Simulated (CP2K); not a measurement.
# IPEA1-xTB run of CH2BNO (BH2(NCO))

What is the energy difference between two shapes of CH2BNO (BH2(NCO)) at IPEA1-xTB? 

The calculation is run with CP2K 2026.2.

1 further run of the same task is left out (set aside as unsound or not needed).

## 1. The molecule

CH2BNO: 6 atoms, total charge 0, spin state singlet. SMILES: `[H]B([H])N=C=O`. The shape is that of a GFN2-xTB optimisation.

Bond lengths: B1–N4 1.385 Å, N4–C5 1.187 Å, C5–O6 1.156 Å, B1–H2 1.170 Å, B1–H3 1.170 Å. Angles: B1–N4–C5 177.1°, N4–C5–O6 179.4°, H2–B1–N4 118.5°, H3–B1–N4 118.2°, H2–B1–H3 123.3°.

## 2. Energy and gradient at IPEA1-xTB

File mol.inp:

```
&FORCE_EVAL
 METHOD QS
 &DFT
  CHARGE 0
  MULTIPLICITY 1
  ! Quickstep
  &QS
   METHOD XTB
   EPS_DEFAULT 1.0E-10
   &XTB
    GFN_TYPE TBLITE
    &TBLITE
     METHOD IPEA1
    &END TBLITE
    CHECK_ATOMIC_CHARGES F
   &END XTB
  &END QS
  ! cluster boundary conditions
  &POISSON
   PERIODIC NONE
   POISSON_SOLVER ANALYTIC
  &END POISSON
  ! self-consistent field
  &SCF
   SCF_GUESS ATOMIC
   EPS_SCF 1.0E-07
   MAX_SCF 150
   ADDED_MOS 8
   &DIAGONALIZATION
    ALGORITHM STANDARD
   &END DIAGONALIZATION
   &MIXING
    METHOD DIRECT_P_MIXING
    ALPHA 0.4
   &END MIXING
   &SMEAR ON
    METHOD FERMI_DIRAC
    ELECTRONIC_TEMPERATURE [K] 300
   &END SMEAR
  &END SCF
  ! extra output
  &PRINT
   &MOMENTS
    PERIODIC F
    REFERENCE COM
    MAX_MOMENT 1
   &END MOMENTS
   &MO ON
    ENERGIES T
    OCCUPATION_NUMBERS T
    NDIGITS 6
    &EACH
     QS_SCF 0
    &END EACH
    ADD_LAST NUMERIC
   &END MO
   &HIRSHFELD OFF
   &END HIRSHFELD
  &END PRINT
 &END DFT
 &SUBSYS
  ! box in angstrom
  &CELL
   ABC [angstrom] 15 16.2 12.1
   PERIODIC NONE
  &END CELL
  &COORD
   UNIT bohr
   B      1.0372518     1.7912147     0.0009071
   H      3.2433369     1.7004134     0.1173709
   H     -0.0970374     3.6874226    -0.0672743
   N     -0.3023940    -0.4562366    -0.0598665
   C     -1.3973391    -2.4140117    -0.0185004
   O     -2.4838371    -4.3088023     0.0273443
  &END COORD
  &TOPOLOGY
   &CENTER_COORDINATES
   &END CENTER_COORDINATES
  &END TOPOLOGY
 &END SUBSYS
 &PRINT
  &FORCES ON
  &END FORCES
 &END PRINT
&END FORCE_EVAL
&GLOBAL
 PROJECT_NAME mol
 RUN_TYPE ENERGY_FORCE
 PRINT_LEVEL MEDIUM
&END GLOBAL
```

Launch:

```console
$ OMP_NUM_THREADS=1 cp2k.psmp -i mol.inp -o mol.out
```

Standard output:

```text
CP2K| version string:                                       CP2K version 2026.2
[...]
 GLOBAL| Method name                                                        CP2K
[...]
 GLOBAL| Run type                                                   ENERGY_FORCE
[...]
                             - Atoms:                                          6
[...]
                             - Spherical basis functions:                     24
[...]
 Number of electrons:                                                         20
[...]
  *** SCF run converged in    23 steps ***
[...]
  Fermi energy:                                                -0.34243583580053
[...]
 TB_DIPOLE| Moment [Debye]          0.25047303       0.40881179       0.00027853
 TB_DIPOLE| Derivative [a.u.]       0.00000000       0.00000000       0.00000000
[...]
 ENERGY| Total FORCE_EVAL ( QS ) energy [hartree]            -13.690637539486740
 FORCES| Atomic forces [hartree/bohr]
 FORCES|   Atom     x               y               z               |f|
 FORCES|      1  6.13536571E-04  2.04145710E-03 -4.05942152E-04   2.16996849E-03
 FORCES|      2  1.18069458E-02  7.33924096E-04  4.94579294E-04   1.18400685E-02
 FORCES|      3 -4.69009788E-03  1.07760549E-02 -4.40320975E-04   1.17607083E-02
 FORCES|      4  2.38584437E-03  4.10745684E-03  5.00031804E-04   4.77634660E-03
 FORCES|      5 -1.84398617E-02 -3.18730410E-02  6.30255905E-04   3.68282021E-02
 FORCES|      6  8.32363290E-03  1.42141481E-02 -7.78603875E-04   1.64903334E-02
 FORCES| Sum     1.30104261E-16 -4.19803081E-16 -6.93889390E-18
 FORCES| Total atomic force                                       4.39556474E-16
[...]
```

Run time: 0.24 s. Hardware: 1 thread of Arm Neoverse V2, shared host.

## 3. The distorted shape, same level

File mol.inp:

```
&FORCE_EVAL
  METHOD Quickstep
  &DFT
    &QS
      METHOD XTB
      EPS_DEFAULT 1.0E-10
      &XTB
        GFN_TYPE TBLITE
        &TBLITE
          METHOD IPEA1
        &END TBLITE
        CHECK_ATOMIC_CHARGES F
      &END XTB
    &END QS
    &POISSON
      PERIODIC NONE
      POISSON_SOLVER ANALYTIC
    &END POISSON
    &SCF
      SCF_GUESS ATOMIC
      EPS_SCF 1.0E-07
      MAX_SCF 150
      ADDED_MOS 8
      &DIAGONALIZATION
        ALGORITHM STANDARD
      &END DIAGONALIZATION
      &MIXING
        METHOD DIRECT_P_MIXING
        ALPHA 0.4
      &END MIXING
      &SMEAR ON
        METHOD FERMI_DIRAC
        ELECTRONIC_TEMPERATURE [K] 300
      &END SMEAR
    &END SCF
    &PRINT
      &MOMENTS
        PERIODIC F
        REFERENCE COM
        MAX_MOMENT 1
      &END MOMENTS
      &MO ON
        ENERGIES T
        OCCUPATION_NUMBERS T
        NDIGITS 6
        &EACH
          QS_SCF 0
        &END EACH
        ADD_LAST NUMERIC
      &END MO
      &HIRSHFELD OFF
      &END HIRSHFELD
    &END PRINT
  &END DFT
  &SUBSYS
    &CELL
      ABC 15.1 16.2 12.1
      PERIODIC NONE
    &END CELL
    &COORD
      UNIT bohr
      B      1.0781606     1.6813422     0.0248839
      H      3.3259085     1.3282734     0.1625335
      H     -0.0383709     3.6408503    -0.1095569
      N     -0.1196896    -0.4890895    -0.0157584
      C     -1.3754957    -2.4439828    -0.0860940
      O     -2.5016081    -4.3215807     0.0067766
    &END COORD
    &TOPOLOGY
      &CENTER_COORDINATES
      &END CENTER_COORDINATES
    &END TOPOLOGY
  &END SUBSYS
  &PRINT
    &FORCES ON
    &END FORCES
  &END PRINT
&END FORCE_EVAL

&GLOBAL
  PROJECT_NAME mol
  RUN_TYPE ENERGY_FORCE
  PRINT_LEVEL MEDIUM
&END GLOBAL
```

Launch:

```console
$ OMP_NUM_THREADS=1 cp2k.psmp mol.inp > mol.out
```

Standard output:

```text
CP2K| version string:                                       CP2K version 2026.2
[...]
 GLOBAL| Method name                                                        CP2K
[...]
 GLOBAL| Run type                                                   ENERGY_FORCE
[...]
                             - Atoms:                                          6
[...]
                             - Spherical basis functions:                     24
[...]
 Number of electrons:                                                         20
[...]
  *** SCF run converged in    24 steps ***
[...]
  Fermi energy:                                                -0.35055397634880
[...]
 TB_DIPOLE| Moment [Debye]         -0.05257148       0.03882846      -0.06324522
 TB_DIPOLE| Derivative [a.u.]       0.00000000       0.00000000       0.00000000
[...]
 ENERGY| Total FORCE_EVAL ( QS ) energy [hartree]            -13.676613184655519
 FORCES| Atomic forces [hartree/bohr]
 FORCES|   Atom     x               y               z               |f|
 FORCES|      1  6.59983422E-02  7.83672080E-02  5.59917427E-04   1.02457376E-01
 FORCES|      2 -3.19791310E-03  2.09734263E-02  3.75821021E-04   2.12191541E-02
 FORCES|      3  7.03585622E-03 -3.09476940E-03  1.33308858E-03   7.80115347E-03
 FORCES|      4 -1.03495295E-01 -1.49288703E-01 -9.08680112E-03   1.81881727E-01
 FORCES|      5  1.62716079E-02  2.53097936E-02  1.32006269E-02   3.28573801E-02
 FORCES|      6  1.73874017E-02  2.77330443E-02 -6.38265281E-03   3.33493889E-02
 FORCES| Sum    -1.97758476E-16 -1.73472348E-17  3.64291930E-17
 FORCES| Total atomic force                                       2.01832672E-16
[...]
```

Wall time 0.22 s (1 thread of Arm Neoverse V2, shared host).

## 4. Summary of results

Level: IPEA1-xTB.

```
                                                  quantity         value
                                 first shape: total energy  -13.69064 Eh
    first shape: dipole moment (from atomic charges alone)        0.48 D
                                  first shape: HOMO energy     -13.20 eV
                                  first shape: LUMO energy      -8.42 eV
                                first shape: HOMO–LUMO gap       4.79 eV
                     first shape: largest force on an atom    1.894 eV/Å
                             distorted shape: total energy  -13.67661 Eh
distorted shape: dipole moment (from atomic charges alone)        0.09 D
                              distorted shape: HOMO energy     -12.95 eV
                              distorted shape: LUMO energy      -8.64 eV
                            distorted shape: HOMO–LUMO gap       4.30 eV
                 distorted shape: largest force on an atom    9.353 eV/Å
                    energy change with the atoms displaced      0.382 eV
```

With the atoms displaced the energy rises by 0.38 eV (8.8 kcal/mol). The first shape isn't relaxed at this level, so the change isn't measured from a minimum. The largest force (first shape) is 1.89 eV/Å: the shape isn't a stationary point for this species at this level. The dipole (first shape) comes from point charges on the atoms alone, without atomic dipoles, so it is partial. The dipole (distorted shape) comes from point charges on the atoms alone, without atomic dipoles, so it is partial.
